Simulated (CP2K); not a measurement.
# CH8BNO (SMILES C[NH2+][BH2-]O) at PM6

What is the vertical electron affinity of CH8BNO at PM6? 

The results are computed with CP2K 2026.2.

1 further run of the same task is left out (set aside as unsound or not needed).

## (1) The system as given

CH8BNO has 12 atoms, charge 0, and is taken as a singlet. As SMILES, `C[NH2+][BH2-]O`. The shape is that of a GFN2-xTB optimisation. This is one conformer, not always the lowest.

Bond lengths: C1–N2 1.455 Å, N2–B3 1.756 Å, B3–O4 1.419 Å, C1–H5 1.088 Å, C1–H6 1.093 Å, C1–H7 1.088 Å, N2–H8 1.015 Å, N2–H9 1.016 Å, B3–H10 1.196 Å, B3–H11 1.187 Å, O4–H12 0.955 Å. Some angles: C1–N2–B3 116.2°, N2–B3–O4 103.2°, C1–N2–H8 111.7°, C1–N2–H9 111.3°, B3–N2–H8 102.4°, B3–N2–H9 106.2°, N2–C1–H5 108.8°, N2–C1–H6 112.4°, N2–C1–H7 108.9°, N2–B3–H10 103.1°.

## (2) Energy and forces at PM6

Contents of qs.inp:

```
&force_eval
  method Quickstep
  &dft
    &qs
      method PM6
      eps_default 1.0E-10
      &se
        &coulomb
          cutoff [angstrom] 50
          rc_range [angstrom] 0
        &end
        &exchange
          cutoff [angstrom] 50
          rc_range [angstrom] 0
        &end
      &end
    &end
    &poisson
      periodic NONE
      poisson_solver ANALYTIC
    &end
    &scf
      scf_guess ATOMIC
      eps_scf 1.0E-07
      max_scf 50
      &ot
        minimizer CG
        preconditioner FULL_ALL
      &end
      &outer_scf
        eps_scf 1.0E-07
        max_scf 10
      &end
    &end
    &print
      &moments
        periodic F
        reference COM
        max_moment 1
      &end
      &mo_cubes
        nlumo 1
        nhomo -1
        write_cube F
      &end
      &hirshfeld OFF
      &end
    &end
  &end
  &subsys
    &cell
      abc 13.4 14 12.8
      periodic NONE
    &end
    &coord
      SCALED T
      C    0.43517463   0.59874857   0.48403711
      N    0.45954925   0.50841643   0.53418789
      B    0.55473134   0.44096214   0.47547305
      O    0.55638209   0.35612357   0.53603633
      H    0.41419030   0.58492786   0.40335039
      H    0.37427836   0.63618643   0.52348867
      H    0.50129104   0.64387643   0.48377461
      H    0.40096567   0.46245857   0.53295742
      H    0.48048060   0.51828786   0.60967461
      H    0.62572164   0.49244643   0.48143164
      H    0.52241791   0.42766643   0.39032539
      H    0.60399104   0.35869929   0.59149570
    &end
  &end
  &print
    &forces ON
    &end
  &end
&end

&global
  project_name qs
  run_type ENERGY_FORCE
  print_level MEDIUM
&end
```

Run with:

```console
$ OMP_NUM_THREADS=1 cp2k.psmp -i qs.inp > qs.out 2>&1
```

What it wrote:

```text
CP2K| version string:                                       CP2K version 2026.2
[...]
 GLOBAL| Method name                                                        CP2K
[...]
 GLOBAL| Run type                                                   ENERGY_FORCE
[...]
                             - Atoms:                                         12
[...]
                             - Spherical basis functions:                     24
[...]
 Number of electrons:                                                         26
[...]
     1 OT CG       0.15E+00    0.0     0.34474121       -23.1097829576 -2.31E+01
[...]
     3 OT CG       0.37E+00    0.0     0.00000006       -27.9101373431 -6.22E-12
  *** SCF run converged in     3 steps ***
  Core-core repulsion energy [eV]:                           1737.35109022899860
  Core Hamiltonian energy [eV]:                             -1227.87754573600546
  Two-electron integral energy [eV]:                        -2537.89401045313798
  Electronic energy [eV]:                                   -2496.82455096257399
  Total energy [eV]:                                         -759.47346073357585
  Atomic reference energy [eV]:                               755.64530707655490
  Heat of formation [kcal/mol]:                               -88.27932750994466
[...]
 SE_DIPOLE| Moment [Debye]          2.79160739      -4.29657692      -2.37363179
 SE_DIPOLE| Derivative [a.u.]       0.00000000       0.00000000       0.00000000
 *** WARNING in qs_scf_post_se.F:140 :: Printing of MO cube files not ***
 *** implemented for Semi-Empirical method.                           ***
 ENERGY| Total FORCE_EVAL ( QS ) energy [hartree]            -27.910137343147049
 FORCES| Atomic forces [hartree/bohr]
 FORCES|   Atom     x               y               z               |f|
 FORCES|      1 -3.29674583E-03  1.12377177E-02 -4.46207530E-03   1.25325555E-02
 FORCES|      2  2.71627381E-02 -4.72775399E-02  7.49157188E-03   5.50372944E-02
 FORCES|      3 -1.32918740E-02  3.36831981E-02 -4.31494994E-03   3.64671159E-02
 FORCES|      4 -7.09631634E-04 -1.69581416E-03  9.98359748E-03   1.01514325E-02
 FORCES|      5 -3.36394152E-03  3.02444325E-03 -1.24253892E-02   1.32232241E-02
 FORCES|      6 -4.31702399E-03  5.45645800E-03  3.19989419E-04   6.96505731E-03
 FORCES|      7  6.92813266E-03  1.02230323E-02 -3.04766713E-03   1.27199720E-02
 FORCES|      8 -7.03938810E-03 -3.71054666E-03  2.66599024E-03   8.39217762E-03
 FORCES|      9 -6.54623637E-04 -9.25020310E-05  5.80684030E-03   5.84435480E-03
 FORCES|     10  1.64749532E-03 -2.59719286E-03  1.69968503E-03   3.51405475E-03
 FORCES|     11 -1.20117341E-03 -4.73542526E-03 -2.32220803E-03   5.40922546E-03
 FORCES|     12 -1.86396397E-03 -3.51582843E-03 -1.39538480E-03   4.21693134E-03
 FORCES| Sum    -1.03389519E-15  9.02056208E-16 -1.38777878E-17
[...]
```

Run time: 2.2 s. Hardware: 1 thread of Intel Xeon Platinum 8259CL at 2.50GHz (Skylake/Cascade Lake), shared host; peak memory 0.18 GiB.

## (3) The doublet anion at the same level

Contents of gas.inp:

```
&global
  project gas
  run_type ENERGY_FORCE
  print_level MEDIUM
&end

&force_eval
  method QUICKSTEP
  &dft
    charge -1
    multiplicity 2
    uks T
    &qs
      method PM6
      eps_default 1.0E-10
      &se
        &coulomb
          cutoff [angstrom] 50
          rc_range [angstrom] 0
        &end
        &exchange
          cutoff [angstrom] 50
          rc_range [angstrom] 0
        &end
      &end
    &end
    &poisson
      periodic NONE
      poisson_solver ANALYTIC
    &end
    &scf
      scf_guess ATOMIC
      eps_scf 1.0E-07
      max_scf 80
      added_mos 4
      &diagonalization
        algorithm STANDARD
      &end
      &mixing
        method DIRECT_P_MIXING
        alpha 0.4
      &end
    &end
    &print
      &moments
        periodic F
        reference COM
        max_moment 1
      &end
      &mo ON
        energies T
        occupation_numbers T
        ndigits 6
        &each
          qs_scf 0
        &end
        add_last NUMERIC
      &end
      &hirshfeld OFF
      &end
    &end
  &end
  &subsys
    &cell
      abc 13.4 14 12.8
      periodic NONE
    &end
    &coord
      SCALED T
      C    0.43517463   0.59874857   0.48403711
      N    0.45954925   0.50841643   0.53418789
      B    0.55473134   0.44096214   0.47547305
      O    0.55638209   0.35612357   0.53603633
      H    0.41419030   0.58492786   0.40335039
      H    0.37427836   0.63618643   0.52348867
      H    0.50129104   0.64387643   0.48377461
      H    0.40096567   0.46245857   0.53295742
      H    0.48048060   0.51828786   0.60967461
      H    0.62572164   0.49244643   0.48143164
      H    0.52241791   0.42766643   0.39032539
      H    0.60399104   0.35869929   0.59149570
    &end
  &end
  &print
    &forces ON
    &end
  &end
&end
```

Run with:

```console
$ OMP_NUM_THREADS=1 cp2k.psmp -i gas.inp > gas.out 2>&1
```

What it wrote:

```text
CP2K| version string:                                       CP2K version 2026.2
[...]
 GLOBAL| Method name                                                        CP2K
[...]
 GLOBAL| Run type                                                   ENERGY_FORCE
[...]
                             - Atoms:                                         12
[...]
                             - Spherical basis functions:                     24
[...]
 Number of electrons:                                                         14
[...]
     1 P_Mix/Diag. 0.40E+00    0.0     0.42679404       -20.9491238190 -2.09E+01
[...]
    29 DIIS/Diag.  0.99E-07    0.0     0.00000006       -27.8643668419 -5.33E-13
  *** SCF run converged in    29 steps ***
  Core-core repulsion energy [eV]:                           1737.35109022899860
  Core Hamiltonian energy [eV]:                             -1248.59596369700557
  Two-electron integral energy [eV]:                        -2493.96621717611879
  Electronic energy [eV]:                                   -2495.57907228506474
  Total energy [eV]:                                         -758.22798205606625
  Atomic reference energy [eV]:                               755.64530707655490
  Heat of formation [kcal/mol]:                               -59.55790461803203
[...]
 SE_DIPOLE| Moment [Debye]          1.19372608      -1.57087631      -2.44973986
 SE_DIPOLE| Derivative [a.u.]       0.00000000       0.00000000       0.00000000
 ENERGY| Total FORCE_EVAL ( QS ) energy [hartree]            -27.864366841945220
 FORCES| Atomic forces [hartree/bohr]
 FORCES|   Atom     x               y               z               |f|
 FORCES|      1 -2.43744287E-02  7.99137063E-02 -3.65051871E-02   9.11753361E-02
 FORCES|      2  5.36898113E-02 -8.78387665E-02  8.18081038E-03   1.03272312E-01
 FORCES|      3 -4.16934467E-02  6.74304810E-02  5.65832732E-03   7.94810036E-02
 FORCES|      4  1.26670303E-02 -3.54575812E-02  2.38272983E-02   4.45582077E-02
 FORCES|      5 -1.28220280E-03  1.43554757E-03 -3.69764989E-03   4.16862754E-03
 FORCES|      6  1.28211506E-05  3.00351877E-03 -2.48498544E-03   3.89826141E-03
 FORCES|      7  1.61946336E-03  3.32217695E-03 -8.97821023E-04   3.80336743E-03
 FORCES|      8 -5.72882213E-03 -1.00300922E-02  5.79282027E-03   1.29220323E-02
 FORCES|      9  2.24719648E-03 -7.08397787E-03  1.22267446E-02   1.43082465E-02
 FORCES|     10  4.69153170E-03 -7.12616822E-03 -2.00075413E-03   8.76331902E-03
 FORCES|     11  4.98321173E-03 -7.39155202E-03 -3.44537592E-03   9.55709451E-03
 FORCES|     12 -6.83216573E-03 -1.77292555E-04 -6.65422744E-03   9.53879783E-03
 FORCES| Sum     1.38777878E-17 -2.77555756E-17  6.80011603E-16
[...]
```

It took 1.3 s on 1 thread of Intel Xeon Platinum 8259CL at 2.50GHz (Skylake/Cascade Lake), shared host; peak memory 0.19 GiB.

## (4) Outcome

Level: PM6.

```
                                                 quantity           value
                             singlet CH8BNO: total energy    -27.91014 Eh
                            singlet CH8BNO: dipole moment          5.65 D
singlet CH8BNO: heat of formation at this unrelaxed shape  -88.3 kcal/mol
                 singlet CH8BNO: largest force on an atom      2.830 eV/Å
                              doublet anion: total energy    -27.86437 Eh
        doublet anion: HOMO energy (highest over α and β)         0.84 eV
         doublet anion: LUMO energy (lowest over α and β)         8.75 eV
 doublet anion: heat of formation at this unrelaxed shape  -59.6 kcal/mol
                  doublet anion: largest force on an atom      5.310 eV/Å
        vertical electron affinity (to the doublet anion)       -1.245 eV
```

What this shows: The anion lies 1.25 eV (29 kcal/mol) above the neutral: the electron isn't bound at this level. The largest force (singlet CH8BNO) is 2.83 eV/Å: the shape isn't a stationary point for this species at this level. The HOMO (doublet anion) lies at positive energy, 0.84 eV: the electron is unbound at this level or held by a compact basis; values depend on the basis.
